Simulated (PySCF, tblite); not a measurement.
# C3H11GeNSi: geometry, infrared bands and NMR shifts

Aim: predict the infrared bands and NMR shifts of C3H11GeNSi (`[GeH3][NH][SiH2]C1CC1`).

Computed with tblite 0.8.0 and PySCF 2.14.0, with density-fitted response routines of our own, on a single molecule in the gas phase. Atoms are numbered from 0 throughout.

## (1) Starting geometry

17 atoms, charge 0, multiplicity 1; geometry from: force field or distance geometry start.

Bonds of the start (Å): Ge0–N1 1.86, N1–Si2 1.78, Si2–C3 1.90, C3–C4 1.51, C4–C5 1.52, C5–C3 1.51, Ge0–H6 1.56, Ge0–H7 1.55, Ge0–H8 1.55, N1–H9 1.05, Si2–H10 1.47, Si2–H11 1.47, C3–H12 1.12, C4–H13 1.11, C4–H14 1.10, C5–H15 1.10, C5–H16 1.11.

## (2) Relaxing the molecule with GFN2-xTB

The job: settings as JSON, then the geometry in Å.

```
{"job": {"kind": "relax", "xc": "GFN2-xTB", "basis": "xTB"}, "charge": 0, "multiplicity": 1}
Ge     2.338900     0.665900     0.492500
N      1.323200    -0.440600     1.596100
Si     0.013200    -1.148000     0.625800
C     -1.273400     0.185400     0.220000
C     -2.219600    -0.179400    -0.899400
C     -1.120600     0.842600    -1.131600
H      1.481700     1.902800     0.082200
H      3.596600     1.157300     1.259000
H      2.772700    -0.111200    -0.774000
H      1.948000    -1.239500     1.878400
H     -0.653800    -2.213100     1.391300
H      0.541300    -1.730500    -0.614000
H     -1.724500     0.816400     1.030600
H     -3.227100     0.269400    -0.825800
H     -2.042300    -1.138100    -1.418200
H     -0.286900     0.476400    -1.755400
H     -1.474400     1.896200    -1.167500
```

Started as:

```console
OMP_NUM_THREADS=1 python probes_run.py task.json out
```

This one command runs all jobs of the session in turn.

Output:

```text
step      E/eV     max force
  0    -505.60686    1.525
  1    -505.76324    0.891
  2    -505.88949    0.924
  3    -505.92565    0.477
  4    -505.95911    0.407
  5    -505.97623    0.344
  6    -505.99067    0.337
  7    -506.00352    0.326
  8    -506.01797    0.274
  9    -506.03163    0.302
 10    -506.04279    0.227
 11    -506.05215    0.202
 12    -506.06238    0.240
 13    -506.07408    0.278
 14    -506.08423    0.251
 15    -506.09046    0.147
 16    -506.09387    0.114
 17    -506.09617    0.112
 18    -506.09828    0.125
 19    -506.10047    0.123
 20    -506.10266    0.117
 21    -506.10482    0.132
 22    -506.10696    0.149
 23    -506.10937    0.121
 24    -506.11230    0.114
 25    -506.11421    0.099
 26    -506.11560    0.067
 27    -506.11636    0.080
 28    -506.11698    0.085
 29    -506.11775    0.076
 30    -506.11866    0.077
 31    -506.11937    0.065
 32    -506.11981    0.058
 33    -506.12013    0.044
 34    -506.12039    0.038
 35    -506.12064    0.036
 36    -506.12085    0.034
 37    -506.12102    0.031
 38    -506.12120    0.033
 39    -506.12139    0.036
 40    -506.12154    0.032
 41    -506.12166    0.026
 42    -506.12179    0.033
 43    -506.12195    0.035
 44    -506.12211    0.030
 45    -506.12224    0.028
 46    -506.12235    0.027
 47    -506.12250    0.038
 48    -506.12272    0.049
 49    -506.12294    0.046
 50    -506.12311    0.031
 51    -506.12324    0.025
 52    -506.12340    0.035
 53    -506.12366    0.058
 54    -506.12401    0.070
 55    -506.12432    0.054
 56    -506.12455    0.034
 57    -506.12474    0.049
 58    -506.12497    0.061
 59    -506.12527    0.063
 60    -506.12557    0.042
 61    -506.12583    0.044
 62    -506.12604    0.036
 63    -506.12617    0.029
 64    -506.12628    0.029
 65    -506.12638    0.024
 66    -506.12650    0.030
 67    -506.12664    0.036
 68    -506.12680    0.037
 69    -506.12694    0.034
 70    -506.12705    0.023
 71    -506.12715    0.031
 72    -506.12728    0.036
 73    -506.12741    0.036
 74    -506.12754    0.040
 75    -506.12765    0.033
 76    -506.12775    0.024
 77    -506.12785    0.032
 78    -506.12795    0.043
 79    -506.12808    0.056
 80    -506.12830    0.046
 81    -506.12860    0.047
 82    -506.12896    0.035
 83    -506.12922    0.030
 84    -506.12937    0.031
 85    -506.12946    0.025
 86    -506.12955    0.020
 87    -506.12965    0.023
 88    -506.12976    0.029
 89    -506.12989    0.033
 90    -506.13002    0.033
 91    -506.13016    0.026
 92    -506.13032    0.026
 93    -506.13048    0.026
 94    -506.13061    0.026
 95    -506.13072    0.023
 96    -506.13082    0.022
 97    -506.13095    0.023
 98    -506.13115    0.037
 99    -506.13145    0.047
100    -506.13172    0.034
101    -506.13189    0.021
102    -506.13196    0.016
103    -506.13200    0.015
104    -506.13205    0.014
105    -506.13216    0.018
106    -506.13225    0.018
107    -506.13232    0.019
108    -506.13236    0.014
109    -506.13239    0.012
110    -506.13241    0.013
111    -506.13246    0.021
112    -506.13254    0.035
113    -506.13267    0.044
114    -506.13281    0.038
115    -506.13291    0.021
116    -506.13297    0.021
117    -506.13302    0.025
118    -506.13308    0.024
119    -506.13321    0.029
120    -506.13344    0.033
121    -506.13366    0.035
122    -506.13382    0.026
123    -506.13390    0.021
124    -506.13395    0.023
125    -506.13401    0.020
126    -506.13414    0.023
127    -506.13422    0.019
128    -506.13429    0.023
129    -506.13437    0.022
130    -506.13445    0.015
131    -506.13451    0.012
132    -506.13455    0.012
133    -506.13457    0.009
```

Relaxation path: (not every step is listed)

```tsv
step	energy from step 0 (eV)	largest force (eV/Å)
0	0.0000	1.5255
1	-0.1564	0.8909
2	-0.2826	0.9239
3	-0.3188	0.4771
4	-0.3523	0.4074
5	-0.3694	0.3440
6	-0.3838	0.3370
7	-0.3967	0.3258
8	-0.4111	0.2741
20	-0.4958	0.1168
32	-0.5129	0.0577
44	-0.5153	0.0303
56	-0.5177	0.0337
68	-0.5199	0.0370
80	-0.5214	0.0460
92	-0.5235	0.0260
104	-0.5252	0.0140
116	-0.5261	0.0214
128	-0.5274	0.0228
129	-0.5275	0.0220
130	-0.5276	0.0151
131	-0.5276	0.0118
132	-0.5277	0.0121
133	-0.5277	0.0094
```

Close pairs (by a distance rule), those that changed most:

```tsv
bond	before (Å)	after (Å)	change (Å)
Ge0–H6	1.560	1.493	-0.067
Ge0–H7	1.553	1.498	-0.054
Ge0–N1	1.864	1.816	-0.048
N1–H9	1.053	1.007	-0.046
Ge0–H8	1.548	1.503	-0.045
N1–Si2	1.777	1.733	-0.044
C3–H12	1.122	1.084	-0.038
C5–H16	1.112	1.081	-0.031
```

The final coordinates are the input of the step that follows.

## (3) Harmonic vibrations with GFN2-xTB

The job: settings as JSON, then the geometry in Å.

```
{"job": {"kind": "ir", "xc": "GFN2-xTB", "basis": "xTB"}, "charge": 0, "multiplicity": 1}
Ge     2.255136     0.846026     0.553460
N      1.416875    -0.620522     1.220307
Si    -0.057574    -1.325670     0.643899
C     -1.149011     0.109723     0.120454
C     -2.221834    -0.088013    -0.908825
C     -0.999947     0.694415    -1.257149
H      1.357310     2.026272     0.728409
H      3.514027     1.010115     1.349221
H      2.591045     0.696276    -0.904095
H      2.010845    -1.255633     1.728484
H     -0.629461    -2.075596     1.768123
H      0.155834    -2.214324    -0.511741
H     -1.381844     0.825860     0.900517
H     -3.155522     0.442418    -0.789969
H     -2.337620    -1.070289    -1.342206
H     -0.283098     0.246415    -1.930695
H     -1.092159     1.764559    -1.378103
```

Output:

```text
mode    cm-1     km/mol
  1      30.5      0.06
  2      39.3      0.03
  3      93.8      0.80
  4     124.2      0.04
  5     178.6      1.87
  6     249.9      1.55
  7     295.7      8.03
  8     328.7     76.72
  9     490.3     59.88
 10     515.6     75.24
 11     552.2     51.43
 12     574.3     63.87
 13     614.1     95.03
 14     671.5     37.75
 15     749.5    397.03
 16     768.5    563.67
 17     790.1     69.81
 18     809.8     17.93
 19     818.8    164.44
 20     843.8     27.35
 21     848.0    101.46
 22     917.7    188.23
 23     961.7      5.06
 24    1005.0     35.35
 25    1021.9     13.82
 26    1062.9      1.16
 27    1069.7      0.54
 28    1107.6      0.59
 29    1145.9    157.81
 30    1158.4      0.20
 31    1241.1      1.24
 32    1352.9     13.00
 33    1448.8      0.20
 34    1491.0      2.86
 35    1940.0    181.38
 36    2012.8    432.94
 37    2060.6    437.52
 38    2159.8    412.41
 39    2220.3    332.38
 40    3024.7     36.68
 41    3067.2     15.28
 42    3069.7     19.51
 43    3079.6     42.30
 44    3091.9     74.67
 45    3455.9      1.48
```

Which atoms move in the most intense modes:

```tsv
cm⁻¹	km/mol	atoms
750	397.0	H10 28 %, H11 27 %, Si2 19 %, N1 10 %
768	563.7	H7 29 %, H6 25 %, H8 20 %
918	188.2	N1 53 %, Si2 23 %, H9 12 %
1940	181.4	H8 70 %, H7 21 %
2013	432.9	H7 53 %, H8 29 %, H6 16 %
2061	437.5	H6 74 %, H7 24 %
2160	412.4	H11 94 %
2220	332.4	H10 95 %
```

## (4) NMR shieldings: PBE0/pcSseg-1

The job, as its differences from that of step 3:

```diff
@@ -1,2 +1,2 @@
-{"job": {"kind": "ir", "xc": "GFN2-xTB", "basis": "xTB"}, "charge": 0, "multiplicity": 1}
+{"job": {"kind": "nmr", "xc": "PBE0", "basis": "pcSseg-1"}, "charge": 0, "multiplicity": 1}
 Ge     2.255136     0.846026     0.553460
```

With the program's defaults for keys left out, this is: GIAO PBE0/pcSseg-1 NMR shielding, non-relativistic, gas phase.

Output:

```text
coarse grid: 61680 points
cycle   1  E = -2541.2361362228  dE = -7.160e-02  |g| = 9.701e-01  |ddm| = 3.753e+00
cycle   2  E = -2541.1601775903  dE =  7.596e-02  |g| = 1.096e+00  |ddm| = 1.258e+00
cycle   3  E = -2541.3246183371  dE = -1.644e-01  |g| = 1.698e-01  |ddm| = 8.937e-01
cycle   4  E = -2541.3302713879  dE = -5.653e-03  |g| = 6.256e-02  |ddm| = 1.881e-01
cycle   5  E = -2541.3309143194  dE = -6.429e-04  |g| = 7.178e-03  |ddm| = 5.272e-02
cycle   6  E = -2541.3309247448  dE = -1.043e-05  |g| = 2.538e-03  |ddm| = 8.284e-03
cycle   7  E = -2541.3309260695  dE = -1.325e-06  |g| = 5.814e-04  |ddm| = 2.400e-03
final grid: 128672 points
cycle   8  E = -2541.3308735880  dE = -5.559e-08  |g| = 7.171e-04  |ddm| = 2.625e-03
cycle   9  E = -2541.3308734972  dE =  9.078e-08  |g| = 9.723e-04  |ddm| = 1.408e-03
cycle  10  E = -2541.3308737022  dE = -2.050e-07  |g| = 6.518e-05  |ddm| = 7.885e-04
cycle  11  E = -2541.3308737029  dE = -7.813e-10  |g| = 2.055e-05  |ddm| = 7.015e-05
converged SCF energy = -2541.3308737029

GIAO shielding tensors (ppm)
atom      isotropic    diamagn.    paramagn.     s11        s22        s33       span
  0 Ge    1479.308    2756.619   -1277.311   1346.043   1440.750   1651.131    305.088
  1 N      275.235     325.329     -50.094    242.724    256.156    326.824     84.099
  2 Si     367.665     880.954    -513.289    333.297    351.822    417.877     84.580
  3 C      190.737     254.789     -64.053    158.680    185.952    227.578     68.898
  4 C      185.506     255.297     -69.791    160.477    178.345    217.696     57.219
  5 C      182.091     250.508     -68.417    151.857    178.030    216.386     64.529
  6 H       27.147      30.785      -3.638     20.288     24.108     37.044     16.756
  7 H       27.320      28.647      -1.327     20.306     22.382     39.271     18.965
  8 H       27.070      29.910      -2.840     20.457     22.614     38.138     17.681
  9 H       32.630      31.071       1.559     21.410     29.374     47.106     25.696
 10 H       26.536      29.574      -3.038     22.202     25.005     32.401     10.198
 11 H       27.421      30.742      -3.322     23.250     26.348     32.664      9.413
 12 H       31.738      33.241      -1.503     25.242     28.214     41.759     16.517
 13 H       31.044      30.734       0.310     24.884     26.540     41.708     16.825
 14 H       31.536      31.792      -0.256     25.010     28.512     41.086     16.076
 15 H       31.321      32.414      -1.094     26.374     27.943     39.644     13.270
 16 H       30.935      31.218      -0.283     25.703     26.344     40.758     15.055
```

Run time: 21 s. Hardware: 1 thread of AMD EPYC 9R45, shared host; peak memory 0.99 GiB.

The references, computed at this level on geometries of the same kind, shield at (ppm): 1H TMS 31.72, 13C TMS 186.9, 29Si TMS 349.2, 15N NH3 267.7, 73Ge GeMe4 1331. Their shielding less the atom's gives the shift. The references are single molecules in the gas phase, so shifts against H2O, NH3, PH3, H3PO4 or CFCl3 are not on the usual liquid scales and can be off by tens of ppm. Atoms listed in one row are averaged.

```tsv
atoms	environment	σ (ppm)	δ (ppm)
C4, C5	three-membered-ring carbon	183.8	3.1
C3	three-membered-ring carbon	190.7	-3.8
H10, H11	hydrogen on a silicon bonded to C, N	26.98	4.74
H6, H7, H8	hydrogen on a germanium bonded to N	27.18	4.54
H13, H16	hydrogen on a three-membered-ring carbon	30.99	0.73
H14, H15	hydrogen on a three-membered-ring carbon	31.43	0.29
H12	hydrogen on a three-membered-ring carbon	31.74	-0.02
H9	hydrogen on a nitrogen bonded to Ge, Si	32.63	-0.91
Ge0	germanium bonded to N, 3 H	1479	-148
N1	nitrogen bonded to Ge, Si, H	275.2	-7.5
Si2	silicon bonded to C, N, 2 H	367.7	-18.5
```

The run also stored atomic charges by several schemes (e):

```tsv
atoms	Mulliken	IAO	Hirshfeld	ESP fit
Ge0	0.45	0.63	0.35	0.36
N1	-0.88	-0.91	-0.34	-0.75
Si2	0.85	0.90	0.36	0.44
C3	-0.56	-0.43	-0.13	-0.12
C4, C5	-0.21	-0.28	-0.09	-0.32
```

Mayer bond orders: Ge0–N1 0.87, N1–Si2 0.98, Si2–C3 0.87, C3–C4 0.95, C4–C5 0.98, C5–C3 0.95.

Ring of atoms C3, C4, C5: NICS(0) -45.3, NICS(1) -8.6, NICS(1)zz -23.5 ppm (means of both faces).

In rings of three or four atoms NICS is ruled by the nearby σ bonds, so it says little on aromaticity.

## (5) Results

| quantity | value |
| --- | --- |
| strongest single infrared mode (GFN2-xTB) | 768 cm⁻¹, 564 km/mol |
| zero-point energy (GFN2-xTB) | 78.0 kcal/mol |
| 13C shifts against TMS (PBE0/pcSseg-1, means over atoms taken as alike) | 3.1, -3.8 ppm |
| 1H shifts against TMS (PBE0/pcSseg-1, means over atoms taken as alike) | 4.74, 4.54, 0.73, 0.29, -0.02, -0.91 ppm |
| 73Ge shifts against GeMe4 (PBE0/pcSseg-1) | -148 ppm |
| 15N shifts against NH3 (PBE0/pcSseg-1) | -7.5 ppm |
| 29Si shifts against TMS (PBE0/pcSseg-1) | -18.5 ppm |

The optimisation took 133 steps and gained 0.528 eV; among the close pairs (by a distance rule), Ge0–H6 changed most, from 1.560 to 1.493 Å. All 45 modes are real, so the xTB geometry is a minimum. The strongest single mode, at 768 cm⁻¹, is spread over several atoms, H7, H6, H8 among them. GFN2-xTB is a fitted tight-binding method: band positions and strengths are rough. Its intensities can rank the bands wrongly. At PBE0/pcSseg-1: Shielding is most anisotropic at Ge0 (span 305 ppm, paramagnetic term -1277 ppm). Spin-orbit coupling is left out, which matters for shieldings and couplings at and beside the heavy atoms.
